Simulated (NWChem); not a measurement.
# One shape, several levels: CH4AlClS (SMILES C[S][AlH][Cl])

Wanted: a comparison of 6 runs (HF/STO-3G, HF/3-21G, B3LYP/6-31G*, B3LYP/3-21G, BLYP/def2-SVP) of CH4AlClS. 

Program for the calculation: NWChem 7.3.0.

## Step 1: The system as given

The species is CH4AlClS (8 atoms), meant as a singlet with charge 0. As SMILES, `C[S][AlH][Cl]`. The coordinates come from a PBE0-D4/def2-TZVP relaxation. This is one conformer, not always the lowest.

Bond lengths: C1–S2 1.824 Å, S2–Al3 2.158 Å, Al3–Cl4 2.092 Å, C1–H5 1.091 Å, C1–H6 1.089 Å, C1–H7 1.089 Å, Al3–H8 1.574 Å. Angles: C1–S2–Al3 100.1°, S2–Al3–Cl4 118.0°, S2–C1–H5 112.0°, S2–C1–H6 108.6°, S2–C1–H7 108.7°, S2–Al3–H8 120.9°, Cl4–Al3–H8 121.0°, H5–C1–H6 109.0°, H5–C1–H7 109.0°, H6–C1–H7 109.4°.

## Step 2: Energy and gradient at HF/STO-3G (run 1)

Contents of ch4alcls.xyz:

```xyz
8
CH4AlClS gradient
C     -1.003900     0.824800    -0.567300
S     -0.818100    -0.960900    -0.245100
Al     1.154600    -0.986000     0.629500
Cl     1.941400    -2.829900     1.225800
H     -0.123700     1.389800    -0.258700
H     -1.163400     0.971100    -1.634500
H     -1.870600     1.189500    -0.018200
H      1.975600     0.344400     0.812700
```

Contents of ch4alcls.nw:

```
start ch4alcls
title "CH4AlClS gradient"
memory stack 880 mb heap 220 mb global 1100 mb
charge 0

geometry noautosym nocenter noautoz
   load format xyz ch4alcls.xyz
end

basis spherical bse
   * library STO-3G
end

scf
   thresh 1e-08
   maxiter 80
   noprint "final vectors analysis"
end

task scf gradient
```

Run with:

```console
$ nwchem ch4alcls.nw > ch4alcls.out
```

Log:

```text
[...]
  functions       =    36
[...]
  wavefunction    = RHF
[...]
         Total SCF energy =  -1126.636724407979
      One-electron energy =  -2046.345975412059
      Two-electron energy =    678.814751395560
 Nuclear repulsion energy =    240.894499608520
        Time for solution =      1.4s
[...]
                         RHF ENERGY GRADIENTS
    atom               coordinates                        gradient
                 x          y          z           x          y          z
   1 C      -1.897096   1.558646  -1.072042   -0.003845   0.018044  -0.004057
   2 S      -1.545985  -1.815838  -0.463172   -0.028250  -0.005091  -0.011780
   3 Al      2.181878  -1.863270   1.189583    0.004907  -0.034736   0.006832
   4 Cl      3.668714  -5.347736   2.316426    0.002494  -0.007477   0.002113
   5 H      -0.233759   2.626341  -0.488872    0.005778  -0.001683   0.002738
   6 H      -2.198507   1.835113  -3.088757    0.000728  -0.005153  -0.003685
   7 H      -3.534921   2.247829  -0.034393   -0.002659  -0.004131   0.004051
   8 H       3.733343   0.650822   1.535780    0.020846   0.040227   0.003788
[...]
```

Run time: 2.7 s. Hardware: 1 thread of AMD EPYC 9R45 (Zen 5), shared host; peak memory 0.1 GiB.

## Step 3: Energy and gradient at HF/3-21G (run 2)

Contents of ch4alcls.nw:

```
start ch4alcls
memory total 2200 mb

geometry units bohr noautosym nocenter noautoz
   C     -1.89709606     1.55864611    -1.07204163
   S     -1.54598494    -1.81583783    -0.46317187
   Al     2.18187778    -1.86326996     1.18958260
   Cl     3.66871430    -5.34773596     2.31642628
   H     -0.23375912     2.62634137    -0.48887215
   H     -2.19850737     1.83511304    -3.08875735
   H     -3.53492169     2.24782923    -0.03439302
   H      3.73334293     0.65082168     1.53578042
end

basis spherical bse
   * library 3-21G
end

scf
   thresh 1e-08
   maxiter 80
   print low
end

task scf gradient
```

Run with:

```console
$ nwchem ch4alcls.nw > ch4alcls.out
```

Log:

```text
[...]
  functions       =    56
[...]
  wavefunction    = RHF
[...]
         Total SCF energy =  -1133.525768391675
      One-electron energy =  -2048.699851157756
      Two-electron energy =    674.279600426290
 Nuclear repulsion energy =    240.894482339792
        Time for solution =      1.5s
[...]
                         RHF ENERGY GRADIENTS
    atom               coordinates                        gradient
                 x          y          z           x          y          z
   1 C      -1.897096   1.558646  -1.072042    0.008014  -0.037850   0.008675
   2 S      -1.545985  -1.815838  -0.463172    0.016136   0.026717   0.003534
   3 Al      2.181878  -1.863270   1.189583   -0.008944  -0.023538  -0.000785
   4 Cl      3.668714  -5.347736   2.316426   -0.014106   0.030447  -0.010336
   5 H      -0.233759   2.626341  -0.488872    0.006802   0.002123   0.002676
   6 H      -2.198507   1.835113  -3.088757   -0.000822   0.000687  -0.007851
   7 H      -3.534922   2.247829  -0.034393   -0.006166   0.002329   0.004361
   8 H       3.733343   0.650822   1.535780   -0.000913  -0.000914  -0.000273
 Task  times  cpu:        2.5s     wall:        2.5s
 Total times  cpu:        2.6s     wall:        2.6s
```

Run time: 3.3 s. Hardware: 1 thread of AMD EPYC 9R45 (Zen 5), shared host; peak memory 0.099 GiB.

Run 3 isn't shown in full; the table further down has it.

## Step 4: Energy and forces at B3LYP/3-21G (run 4)

Contents of struct.nw:

```
start struct
memory 2200 mb

geometry units angstroms noautosym nocenter noautoz
  C     -1.003900     0.824800    -0.567300
  S     -0.818100    -0.960900    -0.245100
  Al     1.154600    -0.986000     0.629500
  Cl     1.941400    -2.829900     1.225800
  H     -0.123700     1.389800    -0.258700
  H     -1.163400     0.971100    -1.634500
  H     -1.870600     1.189500    -0.018200
  H      1.975600     0.344400     0.812700
end

basis spherical bse
  * library 3-21G
end

dft
  xc b3lyp
  mult 1
  grid xfine
  convergence energy 1e-08
  maxiter 100
  mulliken
end

task dft gradient
```

Run with:

```console
$ nwchem struct.nw > struct.out
```

Log:

```text
[...]
          Wavefunction type:  closed shell.
          No. of atoms     :     8
          No. of electrons :    56
[...]
          Charge           :     0
          Spin multiplicity:     1
[...]
          AO basis - number of functions:    56
[...]
              XC Information
              --------------
                         B3LYP Method XC Potential
                     Hartree-Fock (Exact) Exchange  0.200
                        Slater Exchange Functional  0.800 local
                    Becke 1988 Exchange Functional  0.720 non-local
              Lee-Yang-Parr Correlation Functional  0.810
                  VWN I RPA Correlation Functional  0.190 local
[...]
 d= 0,ls=0.0,diis     1  -1135.6621660391 -1.38D+03  2.25D-02  4.65D-01     1.2
[...]
 d= 0,ls=0.0,diis     8  -1135.7238451095  2.21D-09  6.06D-06  1.32D-07     7.1
         Total DFT energy =    -1135.723845109537
      One electron energy =    -2049.354831252546
           Coulomb energy =      752.214992024497
    Exchange-Corr. energy =      -79.478505490007
 Nuclear repulsion energy =      240.894499608520
[...]
      Total Density - Mulliken Population Analysis
     ---------------------------------------------
    Atom       Charge   Shell Charges
 -----------   ------   -------------------------------------------------------
    1 C    6     6.86   1.99  0.36  1.65  1.22  1.64
    2 S   16    16.15   2.00  1.96  5.87  1.04  2.50  0.93  1.86
    3 Al  13    12.20   2.00  1.98  5.86  0.76  1.25  0.18  0.17
    4 Cl  17    17.40   2.00  1.95  5.90  1.16  3.08  0.90  2.41
    5 H    1     0.75   0.47  0.28
    6 H    1     0.75   0.47  0.28
    7 H    1     0.75   0.47  0.28
    8 H    1     1.14   0.41  0.73
[...]
  wavefunction    = closed shell
                         DFT ENERGY GRADIENTS
    atom               coordinates                        gradient
                 x          y          z           x          y          z
   1 C      -1.897096   1.558646  -1.072042    0.005137  -0.031579   0.006557
   2 S      -1.545985  -1.815838  -0.463172    0.016280   0.030831   0.003042
   3 Al      2.181878  -1.863270   1.189583   -0.007236  -0.021806  -0.000262
   4 Cl      3.668714  -5.347736   2.316426   -0.013081   0.028846  -0.009668
   5 H      -0.233759   2.626341  -0.488872   -0.000505  -0.002233   0.000066
   6 H      -2.198507   1.835113  -3.088757    0.000382  -0.000380   0.000831
   7 H      -3.534921   2.247829  -0.034393    0.000834  -0.000528  -0.000198
   8 H       3.733343   0.650822   1.535780   -0.001810  -0.003151  -0.000368
[...]
```

Wall time 9.9 s (1 thread of AMD EPYC 9R45 (Zen 5), shared host); peak memory 0.14 GiB.

Run 5 isn't shown in full; the table further down has it.

## Step 5: Energy and forces at BLYP/def2-SVP (run 6)

Contents of ch4alcls.nw:

```
start ch4alcls
title "CH4AlClS gradient"
memory stack 880 mb heap 220 mb global 1100 mb

geometry noautosym nocenter noautoz
  C     -1.003900     0.824800    -0.567300
  S     -0.818100    -0.960900    -0.245100
  Al     1.154600    -0.986000     0.629500
  Cl     1.941400    -2.829900     1.225800
  H     -0.123700     1.389800    -0.258700
  H     -1.163400     0.971100    -1.634500
  H     -1.870600     1.189500    -0.018200
  H      1.975600     0.344400     0.812700
end

basis spherical bse
  * library def2-SVP
end

dft
  xc becke88 lyp
  grid xfine
  convergence energy 1e-08
  iterations 100
  mulliken
end

task dft gradient
```

Run with:

```console
$ nwchem ch4alcls.nw > ch4alcls.out
```

Log:

```text
[...]
          Wavefunction type:  closed shell.
          No. of atoms     :     8
          No. of electrons :    56
[...]
          Charge           :     0
          Spin multiplicity:     1
[...]
          AO basis - number of functions:    88
[...]
              XC Information
              --------------
                    Becke 1988 Exchange Functional  1.000
              Lee-Yang-Parr Correlation Functional  1.000
[...]
 d= 0,ls=0.0,diis     1  -1140.9618996374 -1.38D+03  1.46D-02  5.02D-01     2.1
[...]
 d= 0,ls=0.0,diis    10  -1141.0175852975 -4.63D-09  7.21D-07  2.37D-09    17.2
         Total DFT energy =    -1141.017585297460
      One electron energy =    -2055.998533374757
           Coulomb energy =      753.594639329892
    Exchange-Corr. energy =      -79.508190861115
 Nuclear repulsion energy =      240.894499608520
[...]
      Total Density - Mulliken Population Analysis
     ---------------------------------------------
    Atom       Charge   Shell Charges
 -----------   ------   -------------------------------------------------------
    1 C    6     6.04   1.98  0.93  0.13  2.12  0.86  0.03
    2 S   16    16.23   2.00  1.98  1.28  0.61  5.92  1.85  2.53  0.06
    3 Al  13    12.49   2.00  1.98  0.96  0.06  5.92  0.85  0.51  0.21
    4 Cl  17    17.23   2.00  1.98  1.29  0.66  5.93  2.18  3.19  0.01
    5 H    1     0.96   0.74  0.19  0.02
    6 H    1     0.95   0.74  0.19  0.02
    7 H    1     0.95   0.74  0.19  0.02
    8 H    1     1.15   0.73  0.41  0.01
[...]
  wavefunction    = closed shell
                         DFT ENERGY GRADIENTS
    atom               coordinates                        gradient
                 x          y          z           x          y          z
   1 C      -1.897096   1.558646  -1.072042    0.000203  -0.002395   0.000447
   2 S      -1.545985  -1.815838  -0.463172    0.006230   0.014365   0.000820
   3 Al      2.181878  -1.863270   1.189583   -0.003558  -0.005143  -0.000885
   4 Cl      3.668714  -5.347736   2.316426   -0.004292   0.009319  -0.003150
   5 H      -0.233759   2.626341  -0.488872   -0.008000  -0.006781  -0.002595
   6 H      -2.198507   1.835113  -3.088757    0.001973  -0.002472   0.010922
   7 H      -3.534921   2.247829  -0.034393    0.009020  -0.004658  -0.005169
   8 H       3.733343   0.650822   1.535780   -0.001574  -0.002234  -0.000388
[...]
```

Wall time 23 s (1 thread of AMD EPYC 9R45 (Zen 5), shared host); peak memory 0.14 GiB.

## Step 6: The series

```csv
run,level,iteration cap,module,energy (Eh),dipole moment (D),largest force (eV/Å),wall time
1,HF/STO-3G,80,scf,-1126.636724,3.24,2.338,2.7 s
2,HF/3-21G,80,scf,-1133.525768,–,2.039,3.3 s
3,B3LYP/6-31G* (spherical functions),100,dft,-1141.432217,–,0.556,29 s
4,B3LYP/3-21G,100,dft,-1135.723845,3.52,1.800,9.9 s
5,B3LYP/6-31G* (Cartesian functions),100,dft,-1141.440476,2.82,0.560,29 s
6,BLYP/def2-SVP,100,dft,-1141.017585,2.23,0.806,23 s
```

## Step 7: Summary of results

| quantity | value |
| --- | --- |
| run 6: total energy | -1141.01759 Eh |
| run 6: dipole moment | 2.23 D |
| run 6: HOMO energy | -5.91 eV |
| run 6: LUMO energy | -1.51 eV |
| run 6: HOMO–LUMO gap | 4.40 eV |
| run 6: largest force on an atom | 0.806 eV/Å |

What this shows: Over runs 1, 4, 5, 6 the dipole moment (its size) runs from 2.23 D (BLYP/def2-SVP) to 3.52 D (B3LYP/3-21G). The two ends differ in method and basis. Over runs 4, 5, 6 the HOMO–LUMO gap runs from 4.40 eV (BLYP/def2-SVP) to 5.84 eV (B3LYP/6-31G*). Totals of different functionals can't be ranked against each other. In run 1 the basis is minimal, so the values are rough. All runs together took 96 s, the longest 29 s.
